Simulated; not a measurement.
# CH12O4Si4: molecular dynamics

Purpose: to follow the molecule's vibrations and see whether its bonds hold. The start is relaxed first. Runs: 78 steps of 0.5 fs under a Nosé-Hoover thermostat, set from 1000 K to 10 K by a schedule; 87 steps of 0.5 fs at constant energy, with velocities drawn for 1000 K; 100 steps of 0.5 fs at constant energy, with velocities drawn for 300 K. SMILES of the start: CO[Si](O[SiH3])(O[SiH3])O[SiH3].

All numbers below are computed with an electronic-structure code (RKS PBE/STO-3G).

## (1) The structure to begin with

Bond lengths (14 of 20 bonds, heavy atoms first): Si1–O2 1.680 Å, O2–C3 1.420 Å, Si1–O7 1.680 Å, O7–Si8 1.680 Å, Si1–O12 1.679 Å, O12–Si13 1.680 Å, Si1–O17 1.679 Å, O17–Si18 1.680 Å, C3–H4 1.110 Å, C3–H5 1.110 Å, C3–H6 1.110 Å, Si8–H9 1.460 Å, Si8–H10 1.460 Å, Si8–H11 1.460 Å. Angles (14 of 34 angles, heavy atoms first): Si1–O2–C3 125.0°, O2–Si1–O7 109.4°, O2–Si1–O12 109.5°, O2–Si1–O17 109.5°, O7–Si1–O12 109.5°, O7–Si1–O17 109.5°, O12–Si1–O17 109.5°, Si1–O7–Si8 125.0°, Si1–O12–Si13 125.0°, Si1–O17–Si18 125.0°, O2–C3–H4 109.5°, O2–C3–H5 109.5°, O2–C3–H6 109.5°, O7–Si8–H9 109.5°.

The coordinates stand in the first input below.

## (2) Relaxing the start

Input file input.yaml:

```yaml
crystal:
  periodic: [false, false, false]
  atoms:
    - { symbol: Si, position_ang: [0.0, 0.0, 0.0] }
    - { symbol: O, position_ang: [0.0, 0.0, 1.68] }
    - { symbol: C, position_ang: [-1.1112, -0.3437, 2.4945] }
    - { symbol: H, position_ang: [-1.814, -0.9775, 1.9143] }
    - { symbol: H, position_ang: [-0.7584, -0.9037, 3.3856] }
    - { symbol: H, position_ang: [-1.6313, 0.5809, 2.8212] }
    - { symbol: O, position_ang: [1.5842, 0.0, -0.5594] }
    - { symbol: Si, position_ang: [2.4906, -1.3762, -0.8866] }
    - { symbol: H, position_ang: [1.6598, -2.3521, -1.5857] }
    - { symbol: H, position_ang: [3.6318, -1.0202, -1.7249] }
    - { symbol: H, position_ang: [2.9691, -1.9538, 0.366] }
    - { symbol: O, position_ang: [-0.7913, 1.3709, -0.5594] }
    - { symbol: Si, position_ang: [-2.4002, 1.4263, -1.0396] }
    - { symbol: H, position_ang: [-3.2124, 0.6421, -0.1138] }
    - { symbol: H, position_ang: [-2.862, 2.8114, -1.0378] }
    - { symbol: H, position_ang: [-2.5267, 0.8736, -2.385] }
    - { symbol: O, position_ang: [-0.7913, -1.3709, -0.5594] }
    - { symbol: Si, position_ang: [-1.673, -2.4329, 0.3983] }
    - { symbol: H, position_ang: [-1.2634, -2.287, 1.792] }
    - { symbol: H, position_ang: [-3.0964, -2.1323, 0.2761] }
    - { symbol: H, position_ang: [-1.4264, -3.8036, -0.0398] }
basis:
  gaussian: { orbitals: STO-3G }
hamiltonian:
  xc: pbe
relax:
  f_tol: 0.02
  max_steps: 40
output:
  orbitals: {}
```

On the command line:

```console
> dft run input.yaml --threads 1 --pin off --max-ram 2048MiB --backend cpu --events-out ev --progress --plain --runs-dir out
```

Log (excerpt; [...] marks lines left out):

```text
Warning: RAYON_NUM_THREADS=1 ignored (pool sized by the plan → 1); use --threads N
[...]
Functional definition: PBE
[...]
1018 factors; integrals over basis functions are off by at most 1.3e-5 eV
[...]
mean field -40413.35923987 eV, -1485.1635589066 hartree, gradient 5.0e-5 eV, S^2 0.000000; 0 other end points of the search recorded, 0 dependent functions left out
[...]
reference -40413.35927265 eV, -1485.1635601112 hartree; 53, 53 occupied and 20, 20 virtual orbitals, 1018 factors
relax step   1: F+E_penalty+E_count = -40413.35923987 eV  Δ(F+E_penalty+E_count) = +0.000e0 eV  max|allowed force component| = 2.503e0 eV/Å  Δτ_max = 0.0000 Å  (25 SCF iters, accepted)
[...]
relax step   7: F+E_penalty+E_count = -40414.98493989 eV  Δ(F+E_penalty+E_count) = -3.504e-2 eV  max|allowed force component| = 1.807e-1 eV/Å  Δτ_max = 0.1999 Å  (27 SCF iters, accepted)
[...]
relax step  13: F+E_penalty+E_count = -40415.04931637 eV  Δ(F+E_penalty+E_count) = -8.237e-3 eV  max|allowed force component| = 1.049e-1 eV/Å  Δτ_max = 0.0241 Å  (29 SCF iters, accepted)
[...]
relax step  19: F+E_penalty+E_count = -40415.06574555 eV  Δ(F+E_penalty+E_count) = -9.443e-4 eV  max|allowed force component| = 3.077e-2 eV/Å  Δτ_max = 0.0427 Å  (28 SCF iters, accepted)
[...]
relax step  23: F+E_penalty+E_count = -40415.06743870 eV  Δ(F+E_penalty+E_count) = -3.138e-4 eV  max|allowed force component| = 1.224e-1 eV/Å  Δτ_max = 0.1209 Å  (27 SCF iters, accepted)
relax step  24: F+E_penalty+E_count = -40415.06833717 eV  Δ(F+E_penalty+E_count) = -8.985e-4 eV  max|allowed force component| = 6.452e-2 eV/Å  Δτ_max = 0.0125 Å  (22 SCF iters, accepted)
```

## (3) More of the same log: start relaxed

The log, continued:

```text
relax step  25: F+E_penalty+E_count = -40415.06973893 eV  Δ(F+E_penalty+E_count) = -1.402e-3 eV  max|allowed force component| = 4.046e-2 eV/Å  Δτ_max = 0.0734 Å  (27 SCF iters, accepted)
relax step  26: F+E_penalty+E_count = -40415.06982382 eV  Δ(F+E_penalty+E_count) = -8.488e-5 eV  max|allowed force component| = 2.046e-1 eV/Å  Δτ_max = 0.1969 Å  (27 SCF iters, accepted)
relax step  27: F+E_penalty+E_count = -40415.07227783 eV  Δ(F+E_penalty+E_count) = -2.454e-3 eV  max|allowed force component| = 7.568e-2 eV/Å  Δτ_max = 0.0151 Å  (22 SCF iters, accepted)
relax step  28: F+E_penalty+E_count = -40415.07477943 eV  Δ(F+E_penalty+E_count) = -2.502e-3 eV  max|allowed force component| = 1.883e-2 eV/Å  Δτ_max = 0.0867 Å  (27 SCF iters, accepted)
relax step  29: F+E_penalty+E_count = -40415.07821130 eV  Δ(F+E_penalty+E_count) = -3.432e-3 eV  max|allowed force component| = 1.841e-1 eV/Å  Δτ_max = 0.1959 Å  (26 SCF iters, accepted)
relax step  30: F+E_penalty+E_count = -40415.08011178 eV  Δ(F+E_penalty+E_count) = -1.900e-3 eV  max|allowed force component| = 2.830e-1 eV/Å  Δτ_max = 0.1589 Å  (27 SCF iters, accepted)
relax step  31: F+E_penalty+E_count = -40415.08643822 eV  Δ(F+E_penalty+E_count) = -6.326e-3 eV  max|allowed force component| = 1.638e-1 eV/Å  Δτ_max = 0.0566 Å  (27 SCF iters, accepted)
relax step  32: F+E_penalty+E_count = -40415.08753779 eV  Δ(F+E_penalty+E_count) = -1.100e-3 eV  max|allowed force component| = 3.206e-1 eV/Å  Δτ_max = 0.1422 Å  (26 SCF iters, accepted)
relax step  33: F+E_penalty+E_count = -40415.09920550 eV  Δ(F+E_penalty+E_count) = -1.167e-2 eV  max|allowed force component| = 1.306e-1 eV/Å  Δτ_max = 0.1254 Å  (28 SCF iters, accepted)
relax step  34: F+E_penalty+E_count = -40415.10461813 eV  Δ(F+E_penalty+E_count) = -5.413e-3 eV  max|allowed force component| = 2.416e-1 eV/Å  Δτ_max = 0.1952 Å  (26 SCF iters, accepted)
relax step  35: F+E_penalty+E_count = -40415.10935927 eV  Δ(F+E_penalty+E_count) = -4.741e-3 eV  max|allowed force component| = 1.595e-1 eV/Å  Δτ_max = 0.0327 Å  (28 SCF iters, accepted)
[...]
these checks for a lower state are left out or cut short: starts, cluster_reference, orbital_swaps, neighbouring_geometries, increment
1024 factors; integrals over basis functions are off by at most 2.4e-5 eV
mean field evaluation 256: about -40415.1186 eV, gradient 4.9e-1 eV
mean field -40415.11973279 eV, -1485.2282558279 hartree, gradient 1.5e-5 eV, S^2 0.000000; 0 other end points of the search recorded, 0 dependent functions left out
the calculation of the forces begins
reference -40415.11976637 eV, -1485.2282570618 hartree; 53, 53 occupied and 20, 20 virtual orbitals, 1024 factors
relax step  36: F+E_penalty+E_count = -40415.11973279 eV  Δ(F+E_penalty+E_count) = -1.037e-2 eV  max|allowed force component| = 1.332e-1 eV/Å  Δτ_max = 0.2000 Å  (27 SCF iters, accepted)
these checks for a lower state are left out or cut short: starts, cluster_reference, orbital_swaps, neighbouring_geometries, increment
1023 factors; integrals over basis functions are off by at most 3.1e-5 eV
mean field -40415.12744107 eV, -1485.2285391019 hartree, gradient 1.5e-5 eV, S^2 0.000000; 0 other end points of the search recorded, 0 dependent functions left out
the calculation of the forces begins
reference -40415.12747482 eV, -1485.2285403423 hartree; 53, 53 occupied and 20, 20 virtual orbitals, 1023 factors
relax step  37: F+E_penalty+E_count = -40415.12744107 eV  Δ(F+E_penalty+E_count) = -7.708e-3 eV  max|allowed force component| = 9.069e-2 eV/Å  Δτ_max = 0.1308 Å  (27 SCF iters, accepted)
these checks for a lower state are left out or cut short: starts, cluster_reference, orbital_swaps, neighbouring_geometries, increment
1023 factors; integrals over basis functions are off by at most 2.9e-5 eV
mean field -40415.12449990 eV, -1485.2284310159 hartree, gradient 2.3e-5 eV, S^2 0.000000; 0 other end points of the search recorded, 0 dependent functions left out
the calculation of the forces begins
reference -40415.12453409 eV, -1485.2284322726 hartree; 53, 53 occupied and 20, 20 virtual orbitals, 1023 factors
relax step  38: F+E_penalty+E_count = -40415.12449990 eV  Δ(F+E_penalty+E_count) = +2.941e-3 eV  max|allowed force component| = 2.791e-1 eV/Å  Δτ_max = 0.1733 Å  (26 SCF iters, rejected (line search))
these checks for a lower state are left out or cut short: starts, cluster_reference, orbital_swaps, neighbouring_geometries, increment
1023 factors; integrals over basis functions are off by at most 2.7e-5 eV
mean field -40415.12742419 eV, -1485.2285384818 hartree, gradient 1.4e-5 eV, S^2 0.000000; 0 other end points of the search recorded, 0 dependent functions left out
the calculation of the forces begins
reference -40415.12745823 eV, -1485.2285397326 hartree; 53, 53 occupied and 20, 20 virtual orbitals, 1023 factors
relax step  39: F+E_penalty+E_count = -40415.12742419 eV  Δ(F+E_penalty+E_count) = +1.687e-5 eV  max|allowed force component| = 1.556e-1 eV/Å  Δτ_max = 0.0867 Å  (28 SCF iters, rejected (line search))
these checks for a lower state are left out or cut short: starts, cluster_reference, orbital_swaps, neighbouring_geometries, increment
1023 factors; integrals over basis functions are off by at most 2.7e-5 eV
mean field evaluation 288: about -40415.1305 eV, gradient 1.4e-5 eV
mean field -40415.13050742 eV, -1485.2286517885 hartree, gradient 1.4e-5 eV, S^2 0.000000; 0 other end points of the search recorded, 0 dependent functions left out
the calculation of the forces begins
reference -40415.13054129 eV, -1485.2286530331 hartree; 53, 53 occupied and 20, 20 virtual orbitals, 1023 factors
relax step  40: F+E_penalty+E_count = -40415.13050742 eV  Δ(F+E_penalty+E_count) = -3.066e-3 eV  max|allowed force component| = 1.845e-2 eV/Å  Δτ_max = 0.0415 Å  (27 SCF iters, accepted)
1023 factors; integrals over basis functions are off by at most 2.7e-5 eV
mean field -40415.13050742 eV, -1485.2286517885 hartree, gradient 1.4e-5 eV, S^2 0.000000; 1 other end points of the search recorded, 0 dependent functions left out
the calculation of the forces begins
reference -40415.13054129 eV, -1485.2286530331 hartree; 53, 53 occupied and 20, 20 virtual orbitals, 1023 factors
Total energy: -40415.13054129 eV, -1485.2286530331 hartree
Atom 0 at    -0.364441    -0.358547    -0.153383 Å, force     0.018446    -0.003241     0.009953 eV/Å
Atom 1 at     0.124028    -0.731745     1.469477 Å, force    -0.004608     0.008155     0.002273 eV/Å
Atom 2 at    -0.733373    -0.086135     2.472768 Å, force     0.004150     0.003086    -0.012443 eV/Å
Atom 3 at    -1.773743    -0.502657     2.501430 Å, force     0.001671    -0.002653     0.005149 eV/Å
Atom 4 at    -0.274902    -0.271749     3.471352 Å, force    -0.001757     0.001374    -0.002505 eV/Å
Atom 5 at    -0.821378     1.022172     2.340340 Å, force    -0.000772    -0.000966     0.000458 eV/Å
Atom 6 at     1.029131    -0.709868    -1.051231 Å, force    -0.008918    -0.009579     0.009433 eV/Å
Atom 7 at     2.433699    -1.151709    -0.159265 Å, force    -0.008507     0.005344    -0.004745 eV/Å
Atom 8 at     2.277500    -2.413242     0.564336 Å, force     0.006055     0.007506     0.004889 eV/Å
Atom 9 at     3.459673    -1.336739    -1.177535 Å, force     0.002324    -0.000179    -0.000431 eV/Å
Atom 10 at     2.891293    -0.122620     0.772995 Å, force    -0.002854    -0.000714    -0.003441 eV/Å
Atom 11 at    -0.835233     1.257858    -0.360305 Å, force    -0.005106    -0.002344     0.005710 eV/Å
Atom 12 at    -2.425556     1.485737    -0.985997 Å, force     0.001501     0.005388    -0.002984 eV/Å
Atom 13 at    -3.478264     0.943614    -0.127476 Å, force     0.002737     0.004964    -0.000429 eV/Å
Atom 14 at    -2.582585     2.934251    -1.025683 Å, force     0.003756    -0.001398    -0.001316 eV/Å
Atom 15 at    -2.606859     0.971250    -2.342105 Å, force    -0.000949    -0.000595     0.002403 eV/Å
Atom 16 at    -1.713368    -1.219415    -0.734128 Å, force     0.002447     0.010316    -0.003139 eV/Å
Atom 17 at    -1.854798    -2.875053    -0.296992 Å, force    -0.007242    -0.015658     0.005234 eV/Å
Atom 18 at    -0.617566    -3.628376    -0.502195 Å, force    -0.010401     0.001052    -0.003513 eV/Å
Atom 19 at    -2.252675    -3.027319     1.103064 Å, force     0.008786    -0.007169    -0.005847 eV/Å
Atom 20 at    -2.903082    -3.428408    -1.142868 Å, force    -0.000758    -0.002688    -0.004707 eV/Å
Dipole moment:    -0.153261    -0.101711     0.175607 e Å
```

Wall time 5.3 min (1 thread of Arm Neoverse V2, shared host); peak memory 0.17 GiB.

Relaxation path, one in 2:

| step | energy from step 1 (eV) | largest force component (eV/Å) |
| --- | --- | --- |
| 1 | 0.0000 | 2.5028 |
| 3 | -1.2492 | 0.6367 |
| 5 | -1.5325 | 0.3001 |
| 7 | -1.6257 | 0.1807 |
| 9 | -1.6552 | 0.2511 |
| 11 | -1.6794 | 0.0556 |
| 13 | -1.6901 | 0.1049 |
| 15x | -1.6983 | 0.2409 |
| 17 | -1.7045 | 0.0852 |
| 19 | -1.7065 | 0.0308 |
| 21 | -1.7074 | 0.0161 |
| 23 | -1.7082 | 0.1224 |
| 25 | -1.7105 | 0.0405 |
| 27 | -1.7130 | 0.0757 |
| 29 | -1.7190 | 0.1841 |
| 31 | -1.7272 | 0.1638 |
| 33 | -1.7400 | 0.1306 |
| 35 | -1.7501 | 0.1595 |
| 37 | -1.7682 | 0.0907 |
| 39x | -1.7682 | 0.1556 |
| 40 | -1.7713 | 0.0184 |

Step 1 is the start. 3 steps were tried and not accepted (15, 38, 39; marked x where the table lists them).

After: Bond lengths (14 of 20 bonds, heavy atoms first): Si1–O2 1.735 Å, O2–C3 1.469 Å, Si1–O7 1.695 Å, O7–Si8 1.722 Å, Si1–O12 1.696 Å, O12–Si13 1.724 Å, Si1–O17 1.702 Å, O17–Si18 1.718 Å, C3–H4 1.121 Å, C3–H5 1.114 Å, C3–H6 1.120 Å, Si8–H9 1.463 Å, Si8–H10 1.457 Å, Si8–H11 1.462 Å. Angles (14 of 34 angles, heavy atoms first): Si1–O2–C3 112.3°, O2–Si1–O7 102.7°, O2–Si1–O12 113.4°, O2–Si1–O17 115.7°, O7–Si1–O12 111.2°, O7–Si1–O17 111.5°, O12–Si1–O17 102.7°, Si1–O7–Si8 116.7°, Si1–O12–Si13 115.2°, Si1–O17–Si18 117.8°, O2–C3–H4 113.3°, O2–C3–H5 107.4°, O2–C3–H6 113.6°, O7–Si8–H9 113.0°.

## (4) Run 1

78 steps of 0.5 fs under a Nosé-Hoover thermostat, set from 1000 K to 10 K by a schedule, from the relaxed start.

Input file input.yaml:

```yaml
crystal:
  periodic: [false, false, false]
  atoms:
    - { symbol: Si, position_ang: [-0.364441, -0.358547, -0.153383] }
    - { symbol: O, position_ang: [0.124028, -0.731745, 1.469477] }
    - { symbol: C, position_ang: [-0.733373, -0.086135, 2.472768] }
    - { symbol: H, position_ang: [-1.773743, -0.502657, 2.50143] }
    - { symbol: H, position_ang: [-0.274902, -0.271749, 3.471352] }
    - { symbol: H, position_ang: [-0.821378, 1.022172, 2.34034] }
    - { symbol: O, position_ang: [1.029131, -0.709868, -1.051231] }
    - { symbol: Si, position_ang: [2.433699, -1.151709, -0.159265] }
    - { symbol: H, position_ang: [2.2775, -2.413242, 0.564336] }
    - { symbol: H, position_ang: [3.459673, -1.336739, -1.177535] }
    - { symbol: H, position_ang: [2.891293, -0.12262, 0.772995] }
    - { symbol: O, position_ang: [-0.835233, 1.257858, -0.360305] }
    - { symbol: Si, position_ang: [-2.425556, 1.485737, -0.985997] }
    - { symbol: H, position_ang: [-3.478264, 0.943614, -0.127476] }
    - { symbol: H, position_ang: [-2.582585, 2.934251, -1.025683] }
    - { symbol: H, position_ang: [-2.606859, 0.97125, -2.342105] }
    - { symbol: O, position_ang: [-1.713368, -1.219415, -0.734128] }
    - { symbol: Si, position_ang: [-1.854798, -2.875053, -0.296992] }
    - { symbol: H, position_ang: [-0.617566, -3.628376, -0.502195] }
    - { symbol: H, position_ang: [-2.252675, -3.027319, 1.103064] }
    - { symbol: H, position_ang: [-2.903082, -3.428408, -1.142868] }
basis:
  gaussian: { orbitals: STO-3G }
hamiltonian:
  xc: pbe
md:
  timestep: 0.5
  n_steps: 78
  ensemble: nvt_nose_hoover
  temperature: 1000.0
  initial_velocities: maxwell_boltzmann
  seed: 496262
  nose_hoover: { tau: 300.0, chain_length: 1 }
  temperature_schedule:
    - { n_steps: 19, end_temperature: 1000.0 }
    - { n_steps: 58, end_temperature: 10.0 }
```

On the command line:

```console
> dft run input.yaml --threads 1 --pin off --max-ram 2048MiB --backend cpu --events-out ev --progress --plain --runs-dir out
```

Log (excerpt; [...] marks lines left out):

```text
Warning: RAYON_NUM_THREADS=1 ignored (pool sized by the plan → 1); use --threads N
[...]
[... 1 set-up line as earlier in the session ...]
[...]
1021 factors; integrals over basis functions are off by at most 1.1e-5 eV
[...]
mean field -40415.13045320 eV, -1485.2286497956 hartree, gradient 4.0e-5 eV, S^2 0.000000; 0 other end points of the search recorded, 0 dependent functions left out
[...]
md step    27: t =    13.50 fs  T =   654.8 K (target 872.0 K)  F+E_penalty+E_count = -40414.27942341 eV  E_kin = 1.608115 eV  conserved = -40412.67217878 eV  (30 SCF iters)
[...]
md step    35: t =    17.50 fs  T =   623.7 K (target 735.4 K)  F+E_penalty+E_count = -40414.20076128 eV  E_kin = 1.531853 eV  conserved = -40412.67048355 eV  (29 SCF iters)
md step    36: t =    18.00 fs  T =   645.5 K (target 718.4 K)  F+E_penalty+E_count = -40414.25500049 eV  E_kin = 1.585201 eV  conserved = -40412.67147575 eV  (30 SCF iters)
```

## (5) The log goes on: dynamics from the start

The log, continued (excerpt; [...] marks lines left out):

```text
md step    37: t =    18.50 fs  T =   661.4 K (target 701.3 K)  F+E_penalty+E_count = -40414.29498172 eV  E_kin = 1.624424 eV  conserved = -40412.67233739 eV  (29 SCF iters)
[...]
md step    47: t =    23.50 fs  T =   360.7 K (target 530.6 K)  F+E_penalty+E_count = -40413.55158322 eV  E_kin = 0.885866 eV  conserved = -40412.66836400 eV  (29 SCF iters)
[...]
Atom 17 at    -1.848298    -3.050954    -0.321327 Å, force     0.662073     1.486557     0.988585 eV/Å
Atom 18 at    -0.736973    -3.725685    -1.005963 Å, force    -0.543538    -0.179930    -0.389900 eV/Å
Atom 19 at    -1.568898    -3.332496     1.093313 Å, force    -0.041058     0.123410    -0.086786 eV/Å
Atom 20 at    -3.243765    -3.447276    -0.489612 Å, force     0.239850    -0.171430    -0.586890 eV/Å
Dipole moment:    -0.424033    -0.331940     0.180022 e Å
```

Wall time 10 min (1 thread of Arm Neoverse V2, shared host); peak memory 0.15 GiB.

## (6) Frames and traces

One step in 4; energies are changes from step 0:

| time (fs) | T (K) | potential energy change (meV/atom) | conserved energy change (meV/atom) |
| --- | --- | --- | --- |
| 0.0 | 1000 | 0.0 | 0.00 |
| 2.0 | 835 | 19.5 | 0.18 |
| 4.0 | 613 | 45.5 | 0.27 |
| 6.0 | 520 | 56.3 | 0.21 |
| 8.0 | 478 | 61.3 | 0.23 |
| 10.0 | 509 | 57.7 | 0.24 |
| 12.0 | 625 | 44.0 | 0.14 |
| 14.0 | 643 | 42.0 | 0.14 |
| 16.0 | 582 | 49.2 | 0.27 |
| 18.0 | 645 | 41.7 | 0.14 |
| 20.0 | 631 | 43.4 | 0.08 |
| 22.0 | 441 | 65.7 | 0.25 |
| 24.0 | 362 | 75.0 | 0.27 |
| 26.0 | 447 | 65.0 | 0.17 |
| 28.0 | 530 | 55.3 | 0.20 |
| 30.0 | 618 | 45.0 | 0.15 |
| 32.0 | 627 | 43.9 | 0.10 |
| 34.0 | 461 | 63.4 | 0.18 |
| 36.0 | 277 | 85.0 | 0.32 |
| 38.0 | 322 | 79.7 | 0.22 |
| 39.0 | 389 | 71.8 | 0.15 |

time (fs), T (K) and a bar:
```
      0.0       1000 ##############################
      1.5        898 ##########################
      3.5        656 ###############
      5.0        555 ###########
      7.0        494 #########
      8.5        475 ########
     10.0        509 #########
     12.0        625 ##############
     13.5        655 ###############
     15.5        588 #############
     17.0        602 #############
     18.5        661 ################
     20.5        591 #############
     22.0        441 ######
     23.5        361 ###
     25.5        422 ######
     27.0        491 ########
     29.0        574 ############
     30.5        635 ###############
     32.0        627 ##############
     34.0        461 #######
     35.5        307 #
     37.5        291 
     39.0        389 ####
```

(Continued in part 2 of 3.)
